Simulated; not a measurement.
# SiN2H5OF (SMILES N[Si](N)(O)F): HSE06/cc-pVDZ

What is the energy change on altering one bond length of SiN2H5OF at HSE06/cc-pVDZ? 

The results are computed with an electronic-structure code.

122 further runs of the same task are left out: 122 set aside as unsound or not needed. Runs told in other sessions of the task aren't counted.

**1. Starting point**

SiN2H5OF: 10 atoms, total charge 0, spin state singlet. SMILES: `N[Si](N)(O)F`. The coordinates come from a PBE0-D4/def2-TZVP relaxation. This is one conformer, not always the lowest.

Bond lengths: N1–Si2 1.685 Å, Si2–N3 1.695 Å, Si2–O4 1.637 Å, Si2–F5 1.605 Å, N1–H6 1.004 Å, N1–H7 1.005 Å, N3–H8 1.005 Å, N3–H9 1.005 Å, O4–H10 0.958 Å. Some angles: N1–Si2–N3 109.0°, N1–Si2–O4 103.8°, N1–Si2–F5 116.8°, N3–Si2–O4 119.6°, N3–Si2–F5 102.6°, O4–Si2–F5 105.7°, Si2–N1–H6 122.0°, Si2–N1–H7 121.9°, Si2–N3–H8 121.3°, Si2–N3–H9 121.7°.

**2. A single-point energy at HSE06/cc-pVDZ**

The input, run.yaml:

```yaml
basis:
  gaussian:
    orbitals: cc-pVDZ
crystal:
  periodic: [false, false, false]
  atoms:
    - {symbol: N, position_ang: [-0.415800, 1.495400, -0.024800]}
    - {symbol: Si, position_ang: [0.063400, -0.096400, -0.298300]}
    - {symbol: N, position_ang: [-0.488700, -1.065100, 0.977800]}
    - {symbol: O, position_ang: [1.671000, 0.022600, -0.585100]}
    - {symbol: F, position_ang: [-0.553900, -0.827100, -1.586600]}
    - {symbol: H, position_ang: [-1.328300, 1.723100, 0.327300]}
    - {symbol: H, position_ang: [0.046600, 2.272000, -0.464100]}
    - {symbol: H, position_ang: [-0.741200, -2.027100, 0.831100]}
    - {symbol: H, position_ang: [-0.238900, -0.873700, 1.932500]}
    - {symbol: H, position_ang: [2.068800, -0.674900, -1.106900]}
accuracy: high
hamiltonian:
  xc: hse06
output:
  orbitals: {seedname: orbitals}
```

The run is started by

```
$ dft run run.yaml --threads 1 --pin off --max-ram 3480MiB --events-out events.jsonl --progress --plain --runs-dir runs
```

What it wrote:

```text
Warning: RAYON_NUM_THREADS=1 ignored (pool sized by the plan → 1); use --threads N
Functional definition: HSE06
  name "HSE06"
  parameter a = 0.25
  parameter omega = 0.11/bohr
  exchange = pbe_x - a*pbe_x_sr(omega) + a*exact_x_sr(omega)
  correlation = pbe_c
2290 factors; integrals over basis functions are off by at most 3.9e-9 eV
97 factors; integrals over basis functions are off by at most 1.3e-9 eV
mean field evaluation 1: about -15682.8890 eV, gradient 8.4e1 eV
mean field evaluation 2: about -15673.1161 eV, gradient 1.1e2 eV
mean field evaluation 4: about -15695.3537 eV, gradient 4.4e0 eV
mean field evaluation 8: about -15695.6311 eV, gradient 4.0e-1 eV
mean field evaluation 16: about -15695.6314 eV, gradient 1.0e-4 eV
mean field -15695.63144458 eV, -576.8038167073 hartree, gradient 5.8e-8 eV, S^2 0.000000; 0 other end points of the search recorded, 0 dependent functions left out
reference -15695.63144813 eV, -576.8038168377 hartree; 25, 25 occupied and 74, 74 virtual orbitals, 2290 factors
Total energy: -15695.63144813 eV, -576.8038168377 hartree
```

Run time: 11 s. Hardware: 1 thread of Arm Neoverse V2, shared host; peak memory 0.38 GiB.

**3. The distorted shape, same level**

The input, job.yaml:

```yaml
crystal:
  periodic: [false, false, false]
  atoms:
    - symbol: N
      position_ang: [-0.893180, 2.332434, 0.601386]
    - symbol: Si
      position_ang: [-0.413980, 0.740634, 0.327886]
    - symbol: N
      position_ang: [-0.966080, -0.228066, 1.603986]
    - symbol: O
      position_ang: [1.193620, 0.859634, 0.041086]
    - symbol: F
      position_ang: [-1.031280, 0.009934, -0.960414]
    - symbol: H
      position_ang: [-1.805680, 2.560134, 0.953486]
    - symbol: H
      position_ang: [-0.430780, 3.109034, 0.162086]
    - symbol: H
      position_ang: [-1.218580, -1.190066, 1.457286]
    - symbol: H
      position_ang: [-0.716280, -0.036666, 2.558686]
    - symbol: H
      position_ang: [2.068800, -0.674900, -1.106900]
basis:
  gaussian:
    orbitals: cc-pVDZ
hamiltonian:
  xc: {name: HSE06}
accuracy: high
output: {orbitals: {seedname: orbitals}}
```

The run is started by

```
$ dft run job.yaml --threads 1 --pin off --max-ram 3480MiB --events-out events.jsonl --progress --plain --runs-dir runs
```

What it wrote (excerpt; [...] marks lines left out):

```text
Warning: RAYON_NUM_THREADS=1 ignored (pool sized by the plan → 1); use --threads N
[... 6 set-up lines as earlier in the session ...]
2289 factors; integrals over basis functions are off by at most 3.8e-9 eV
102 factors; integrals over basis functions are off by at most 1.9e-9 eV
mean field evaluation 1: about -15671.5350 eV, gradient 9.1e1 eV
mean field evaluation 2: about -15629.2631 eV, gradient 1.5e2 eV
mean field evaluation 4: about -15687.9650 eV, gradient 2.8e1 eV
mean field evaluation 8: about -15689.8132 eV, gradient 1.3e0 eV
mean field evaluation 16: about -15690.0458 eV, gradient 2.1e-3 eV
mean field -15690.04582441 eV, -576.5985489522 hartree, gradient 7.0e-8 eV, S^2 0.000000; 0 other end points of the search recorded, 0 dependent functions left out
reference -15690.04582808 eV, -576.5985490867 hartree; 25, 25 occupied and 74, 74 virtual orbitals, 2289 factors
Total energy: -15690.04582808 eV, -576.5985490867 hartree
```

Wall time 12 s (1 thread of Arm Neoverse V2, shared host); peak memory 0.38 GiB.

**4. What came out**

Level: HSE06/cc-pVDZ.

| quantity | value |
| --- | --- |
| first shape: total energy | -576.80382 Eh |
| first shape: HOMO energy | -6.89 eV |
| first shape: LUMO energy | 1.14 eV |
| first shape: HOMO–LUMO gap | 8.03 eV |
| distorted shape: total energy | -576.59855 Eh |
| distorted shape: HOMO energy | -6.76 eV |
| distorted shape: LUMO energy | -5.23 eV |
| distorted shape: HOMO–LUMO gap | 1.53 eV |
| energy change with the O4–H10 bond stretched from 0.958 to 2.107 Å | 5.586 eV |

One bond (distorted shape) is far stretched, which a spin-restricted single reference describes badly; a broken-symmetry solution may lie lower. With the O4–H10 bond stretched from 0.958 to 2.107 Å the energy rises by 5.59 eV (129 kcal/mol). The first shape isn't relaxed at this level, so the change isn't measured from a minimum. A restricted reference can't describe the breaking bond well at this length.
